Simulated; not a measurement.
# ClFH₇NSi (built from SMILES F.N.[SiH3]Cl): search for a transition state

Wanted: the transition state of a ligand exchange through a proton shuttle (form Si1–F7, H6–N9, H2–H8 and break Si1–H2, H6–F7, H8–N9). The guess is relaxed with those distances held, a saddle search follows, and vibrations and two downhill relaxations check it.

Method: PBE0-D4, def2-SVP first, then def2-TZVP; program: unnamed code, Gaussian basis.

190 further runs of the same task are left out: 190 set aside as unsound or not needed.

**1. Where the work starts**

The guess: 11 atoms, charge 0, spin multiplicity 1.

Atoms are counted from 1 here; the program's logs count them from 0.

Bond lengths: Si1–H2 1.619 Å, Si1–H3 1.450 Å, Si1–H4 1.450 Å, Si1–Cl5 2.154 Å, Si1–F7 1.763 Å, H6–N9 1.027 Å, H8–N9 1.212 Å, N9–H10 1.015 Å, N9–H11 1.015 Å. Angles: H2–Si1–H3 114.6°, H2–Si1–H4 115.1°, H2–Si1–Cl5 87.9°, H2–Si1–F7 82.3°, H3–Si1–H4 129.6°, H3–Si1–Cl5 94.6°, H3–Si1–F7 89.5°, H4–Si1–Cl5 94.7°, H4–Si1–F7 89.5°, Cl5–Si1–F7 170.2°, H6–N9–H8 98.0°, H6–N9–H10 111.3°, H6–N9–H11 111.3°, H8–N9–H10 112.0°, H8–N9–H11 111.6°, H10–N9–H11 111.8°.

As a file:

```xyz
11
ClFH7NSi
Si   -0.0624    1.4089   -0.7388
H    -0.7473   -0.0454   -0.5441
H     1.0210    1.4427   -1.7021
H    -0.4948    2.4233    0.2027
Cl   -1.5960    1.8477   -2.1869
H     0.9049   -0.9618    1.1996
F     1.0553    0.7829    0.4718
H    -0.4165   -0.9342    0.1400
N     0.1733   -1.6324    0.9357
H    -0.4074   -1.8775    1.7312
H     0.5699   -2.4542    0.4909
```

Distances that are to change: Si1–F7 1.76 Å, H6–N9 1.03 Å, H2–H8 1.17 Å, Si1–H2 1.62 Å, H6–F7 1.90 Å, H8–N9 1.21 Å.

**2. Relaxing the guess with the reacting distances held**

Input file hold/in.yaml:

```yaml
crystal:
  periodic: [false, false, false]
  atoms:
    - {symbol: Si, position_ang: [-0.062400, 1.408900, -0.738800]}
    - {symbol: H, position_ang: [-0.747300, -0.045400, -0.544100]}
    - {symbol: H, position_ang: [1.021000, 1.442700, -1.702100]}
    - {symbol: H, position_ang: [-0.494800, 2.423300, 0.202700]}
    - {symbol: Cl, position_ang: [-1.596000, 1.847700, -2.186900]}
    - {symbol: H, position_ang: [0.904900, -0.961800, 1.199600]}
    - {symbol: F, position_ang: [1.055300, 0.782900, 0.471800]}
    - {symbol: H, position_ang: [-0.416500, -0.934200, 0.140000]}
    - {symbol: N, position_ang: [0.173300, -1.632400, 0.935700]}
    - {symbol: H, position_ang: [-0.407400, -1.877500, 1.731200]}
    - {symbol: H, position_ang: [0.569900, -2.454200, 0.490900]}
basis:
  gaussian: {orbitals: def2-SVP}
hamiltonian: {xc: pbe0, dispersion: d4}
relax: {f_tol: 0.04, max_steps: 150, escape_saddle: false, constraints: [{distance: [0, 6]}, {distance: [5, 8]}, {distance: [1, 7]}, {distance: [0, 1]}, {distance: [5, 6]}, {distance: [7, 8]}]}
```

Command:

```sh
> dft run in.yaml --threads 4 --pin off --events-out ev --progress --plain --max-ram 9574MiB
```

Further steps of the session: A starting Hessian; Saddle search in the small basis; Saddle search in triple zeta; Checking the order of the point; Relaxing after a step of 0.30 Å one way along the mode; Relaxing after a step of 0.30 Å the other way along the mode.

What does the calculation give? Wanted: imaginary mode; barrier from the start side; barrier from the end side; energy of the step; pairs that change; zero-point energy at the saddle.

The runs gave:

| quantity | value |
| --- | --- |
| imaginary mode | 355i cm⁻¹ |
| barrier from the start side | 76.1 kJ/mol |
| barrier from the end side | 130.8 kJ/mol |
| energy of the step | -54.6 kJ/mol |
| pairs that change | Si1–F7 formed, H2–H8 formed, H6–N9 formed, Si1–H2 broken, H6–F7 broken, H8–N9 broken |
| zero-point energy at the saddle | 2.042 eV |

**Reading.** The point has a single imaginary mode (355i cm⁻¹), as a transition state must. It joins the planned start and end. At PBE0-D4/def2-TZVP the electronic barrier is 76.1 kJ/mol, about 31 kT at 298 K, and the step runs 54.6 kJ/mol downhill. A step off the saddle overshot and began above it in energy, so the link to its end is likely but not proven. The ends are the nearest minima, not always the lowest complexes.

Cost: 198 of the runs behind this (inputs of 2 to 11 atoms) took 0.05 s to 2.2 min of wall time each (median 0.85 s), on 4 threads of Arm Neoverse V2. Among them: PBE0-D4/def2-TZVPP (9 runs, 2 to 11 atoms), 0.1 to 2.8 s each; PBE0-D4/def2-TZVP relaxation (6 runs, 2 to 5 atoms), 0.15 to 5.5 s each; PBE0-D4/def2-SVP (5 runs, 11 atoms), 0.9 to 51 s each; PBE0-D4/def2-TZVP vibrational analysis (9 runs, 2 to 11 atoms), 0.2 s to 1.8 min each; PBE0-D4/def2-TZVP (2 runs, 11 atoms), 84 to 93 s each. This isn't a like-for-like benchmark. The hosts were shared, and the program was a development build.
